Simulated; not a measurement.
## ZrB: the effect of functional

ZrB:

```
Zr B
1.0
     0.00000    2.27754    2.27754
     2.27754    0.00000    2.27754
     2.27754    2.27754    0.00000
Zr B
1 1
Direct
  0.00000 0.00000 0.00000
  0.50000 0.50000 0.50000
```

The cell isn't the ideal one: volume scaled by 0.94.

Alike in all runs:

| Property | Result |
| --- | --- |
| Program | unnamed code |
| Task | single point |
| Potentials or basis | built-in PAW |
| k mesh | 10 × 10 × 10 |
| Occupations | fermi-dirac, width 0.05 eV |
| Spin | no spin polarisation |

Q: One run gave: pressure 43.4 GPa. Which functional did it use?
A. PBEsol
B. LDA
C. r2SCAN

A: B.

```tsv
functional	cutoff	pressure (GPa)
LDA	420 eV (not typed: the program's choice for these potentials)	43.4
PBEsol	420 eV (not typed: the program's choice for these potentials)	47.9
r2SCAN	500 eV (not typed: the program's choice for these potentials)	56.3
```

Caveats: the PAW data sets come from PBE, with cores solved anew for the run's functional, which leaves a small shift of forces and pressure.

Runs at the PBE level aren't shown here.

Wall times with 2 atoms in the input: LDA single point, 0.66 s; PBEsol single point, 0.7 s; r2SCAN single point, 1.3 s. They ran on 2 threads of Arm Neoverse V1. This isn't a like-for-like benchmark. The hosts were shared, and the program was a development build.
